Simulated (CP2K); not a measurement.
**C2H2BF (SMILES BC#CF) at PM3**

Aim: the vertical singlet–triplet gap of C2H2BF at PM3, from 2 runs. 

The results are computed with CP2K 2026.2.

4 further runs of the same task are left out: 4 set aside as unsound or not needed.

## Step 1: Starting point

C2H2BF: 6 atoms, total charge 0, spin state singlet. SMILES: `BC#CF`. Geometry: relaxed at GFN2-xTB.

Bond lengths: B1–C2 1.494 Å, C2–C3 1.205 Å, C3–F4 1.285 Å, B1–H5 1.168 Å, B1–H6 1.168 Å. Angles: B1–C2–C3 178.7°, C2–C3–F4 179.6°, C2–B1–H5 119.0°, C2–B1–H6 119.4°, H5–B1–H6 121.6°.

## Step 2: Energy and gradient at PM3

File job.inp:

```
&GLOBAL
  PROJECT_NAME job
  RUN_TYPE ENERGY_FORCE
  PRINT_LEVEL MEDIUM
&END GLOBAL

&FORCE_EVAL
  METHOD QUICKSTEP
  &DFT
    &QS
      METHOD PM3
      EPS_DEFAULT 1.0E-10
      &SE
        &COULOMB
          CUTOFF [angstrom] 50
          RC_RANGE [angstrom] 0
        &END COULOMB
        &EXCHANGE
          CUTOFF [angstrom] 50
          RC_RANGE [angstrom] 0
        &END EXCHANGE
      &END SE
    &END QS
    &POISSON
      PERIODIC NONE
      POISSON_SOLVER ANALYTIC
    &END POISSON
    &SCF
      SCF_GUESS ATOMIC
      EPS_SCF 1.0E-06
      MAX_SCF 100
      ADDED_MOS 4
      &DIAGONALIZATION
        ALGORITHM STANDARD
      &END DIAGONALIZATION
      &MIXING
        METHOD DIRECT_P_MIXING
        ALPHA 0.4
      &END MIXING
    &END SCF
    &PRINT
      &MOMENTS
        PERIODIC F
        REFERENCE COM
        MAX_MOMENT 1
      &END MOMENTS
      &MO ON
        ENERGIES T
        OCCUPATION_NUMBERS T
        NDIGITS 6
        &EACH
          QS_SCF 0
        &END EACH
        ADD_LAST NUMERIC
      &END MO
      &HIRSHFELD OFF
      &END HIRSHFELD
    &END PRINT
  &END DFT
  &SUBSYS
    &CELL
      ABC 10.7 11.9 10.2
      PERIODIC NONE
    &END CELL
    &COORD
      B      4.410230     7.074995     5.107780
      C      5.262460     5.922705     5.530730
      C      5.947940     4.983115     5.847310
      F      6.682780     3.986275     6.191570
      H      4.017220     7.114795     4.008430
      H      4.156020     7.913725     5.879900
    &END COORD
  &END SUBSYS
  &PRINT
    &FORCES ON
    &END FORCES
  &END PRINT
&END FORCE_EVAL
```

The run is started by

```
OMP_NUM_THREADS=1 cp2k.psmp -i job.inp > job.out 2>&1
```

Output:

```text
CP2K| version string:                                       CP2K version 2026.2
[...]
 GLOBAL| Method name                                                        CP2K
[...]
 GLOBAL| Run type                                                   ENERGY_FORCE
[...]
                             - Atoms:                                          6
[...]
                             - Spherical basis functions:                     18
[...]
 Number of electrons:                                                         20
[...]
     1 P_Mix/Diag. 0.40E+00    0.0     0.85988882       -23.7271179729 -2.37E+01
[...]
    16 DIIS/Diag.  0.33E-06    0.0     0.00000058       -28.0420748135 -1.96E-10
  *** SCF run converged in    16 steps ***
  Core-core repulsion energy [eV]:                            907.13202455448322
  Core Hamiltonian energy [eV]:                             -1240.85012611205434
  Two-electron integral energy [eV]:                         -858.69112065576110
  Electronic energy [eV]:                                   -1670.19568643993489
  Total energy [eV]:                                         -763.06366188545167
  Atomic reference energy [eV]:                               764.27682947605956
  Heat of formation [kcal/mol]:                                27.97631146788111
[...]
 SE_DIPOLE| Moment [Debye]          0.57697442      -0.77211830       0.28353732
 SE_DIPOLE| Derivative [a.u.]       0.00000000       0.00000000       0.00000000
 ENERGY| Total FORCE_EVAL ( QS ) energy [hartree]            -28.042074813538999
 FORCES| Atomic forces [hartree/bohr]
 FORCES|   Atom     x               y               z               |f|
 FORCES|      1  5.22530210E-03 -6.68481606E-03  2.88850476E-03   8.96292405E-03
 FORCES|      2  1.76164830E-02 -2.48940157E-02  7.37154869E-03   3.13750255E-02
 FORCES|      3 -2.32316477E-02  3.25206563E-02 -1.02766296E-02   4.12663502E-02
 FORCES|      4  9.99201940E-03 -1.38070455E-02  4.72129636E-03   1.76851802E-02
 FORCES|      5 -5.33398051E-03  3.60512125E-03 -9.09860351E-03   1.11459783E-02
 FORCES|      6 -4.26817631E-03  9.26009973E-03  4.39388332E-03   1.11028369E-02
 FORCES| Sum    -1.38777878E-16  1.66533454E-16 -3.40005801E-16
 FORCES| Total atomic force                                       4.03232731E-16
[...]
```

It took 0.44 s on 1 thread of Arm Neoverse N1, shared host; peak memory 0.13 GiB.

## Step 3: The triplet at the same level

File calc.inp:

```
&global
    project_name calc
    run_type ENERGY_FORCE
    print_level MEDIUM
&end global

&force_eval
    method Quickstep
    &dft
        multiplicity 3
        spin_polarized T
        # Quickstep
        &qs
            method PM3
            eps_default 1.0E-10
            &se
                &coulomb
                    cutoff [angstrom] 50
                    rc_range [angstrom] 0
                &end coulomb
                &exchange
                    cutoff [angstrom] 50
                    rc_range [angstrom] 0
                &end exchange
            &end se
        &end qs
        &poisson
            periodic NONE
            poisson_solver ANALYTIC
        &end poisson
        # SCF settings
        &scf
            scf_guess ATOMIC
            eps_scf 1.0E-06
            max_scf 150
            added_mos 2
            &diagonalization
                algorithm STANDARD
            &end diagonalization
            &mixing
                method DIRECT_P_MIXING
                alpha 0.4
            &end mixing
        &end scf
        # extra output
        &print
            &moments
                periodic F
                reference COM
                max_moment 1
            &end moments
            &mo ON
                energies T
                occupation_numbers T
                ndigits 6
                &each
                    qs_scf 0
                &end each
                add_last NUMERIC
            &end mo
            &hirshfeld OFF
            &end hirshfeld
        &end print
    &end dft
    # atoms, cell and kinds
    &subsys
        &cell
            abc 10.7 11.9 10.2
            periodic NONE
        &end cell
        &coord
            B      4.410230     7.074995     5.107780
            C      5.262460     5.922705     5.530730
            C      5.947940     4.983115     5.847310
            F      6.682780     3.986275     6.191570
            H      4.017220     7.114795     4.008430
            H      4.156020     7.913725     5.879900
        &end coord
    &end subsys
    # extra output
    &print
        &forces ON
        &end forces
    &end print
&end force_eval
```

The run is started by

```
OMP_NUM_THREADS=1 cp2k.psmp -i calc.inp -o calc.out
```

Output:

```text
CP2K| version string:                                       CP2K version 2026.2
[...]
 GLOBAL| Method name                                                        CP2K
[...]
 GLOBAL| Run type                                                   ENERGY_FORCE
[...]
                             - Atoms:                                          6
[...]
                             - Spherical basis functions:                     18
[...]
 Number of electrons:                                                         11
[...]
     1 P_Mix/Diag. 0.40E+00    0.0     0.48323342       -23.7271179729 -2.37E+01
[...]
    83 DIIS/Diag.  0.35E-05    0.0     0.00000081       -27.8893181312 -6.90E-10
  *** SCF run converged in    83 steps ***
  Core-core repulsion energy [eV]:                            907.13202455448322
  Core Hamiltonian energy [eV]:                             -1247.70759037031848
  Two-electron integral energy [eV]:                         -836.66275070104018
  Electronic energy [eV]:                                   -1666.03896572083863
  Total energy [eV]:                                         -758.90694116635541
  Atomic reference energy [eV]:                               764.27682947605956
  Heat of formation [kcal/mol]:                               123.83257602912076
[...]
 SE_DIPOLE| Moment [Debye]          1.44730304      -1.51374571       0.54340330
 SE_DIPOLE| Derivative [a.u.]       0.00000000       0.00000000       0.00000000
 ENERGY| Total FORCE_EVAL ( QS ) energy [hartree]            -27.889318131250100
 FORCES| Atomic forces [hartree/bohr]
 FORCES|   Atom     x               y               z               |f|
 FORCES|      1  1.56307977E-02 -2.12493054E-02  8.31239674E-03   2.76577431E-02
 FORCES|      2 -9.66155814E-02  1.20308664E-01 -4.28781257E-02   1.60147679E-01
 FORCES|      3  7.40199150E-02 -7.68389342E-02  2.77841020E-02   1.10250288E-01
 FORCES|      4  1.49770480E-02 -3.26737604E-02  1.05899625E-02   3.74704403E-02
 FORCES|      5 -4.54856100E-03  2.30268466E-03 -8.79963844E-03   1.01698279E-02
 FORCES|      6 -3.46361828E-03  8.15065089E-03  4.99130284E-03   1.01657693E-02
 FORCES| Sum     3.05311332E-16  4.71844785E-16 -3.81639165E-16
 FORCES| Total atomic force                                       6.79338622E-16
[...]
```

Wall time 0.65 s (1 thread of Arm Neoverse N1, shared host); peak memory 0.13 GiB.

## Step 4: Summary of results

At PM3:

| quantity | value |
| --- | --- |
| singlet: total energy | -28.04207 Eh |
| singlet: dipole moment | 1.00 D |
| singlet: HOMO energy | -10.59 eV |
| singlet: LUMO energy | 0.15 eV |
| singlet: HOMO–LUMO gap | 10.74 eV |
| singlet: heat of formation at this unrelaxed shape | 28.0 kcal/mol |
| singlet: largest force on an atom | 2.122 eV/Å |
| triplet: total energy | -27.88932 Eh |
| triplet: dipole moment | 2.16 D |
| triplet: HOMO energy (highest over α and β) | -6.92 eV |
| triplet: LUMO energy (lowest over α and β) | -2.77 eV |
| triplet: heat of formation at this unrelaxed shape | 123.8 kcal/mol |
| triplet: largest force on an atom | 8.235 eV/Å |
| vertical energy of the triplet above the singlet | 4.157 eV |

In words: At this shape the triplet lies 4.16 eV (96 kcal/mol) above the singlet. The largest force (singlet) is 2.12 eV/Å: the shape isn't a stationary point for this species at this level.
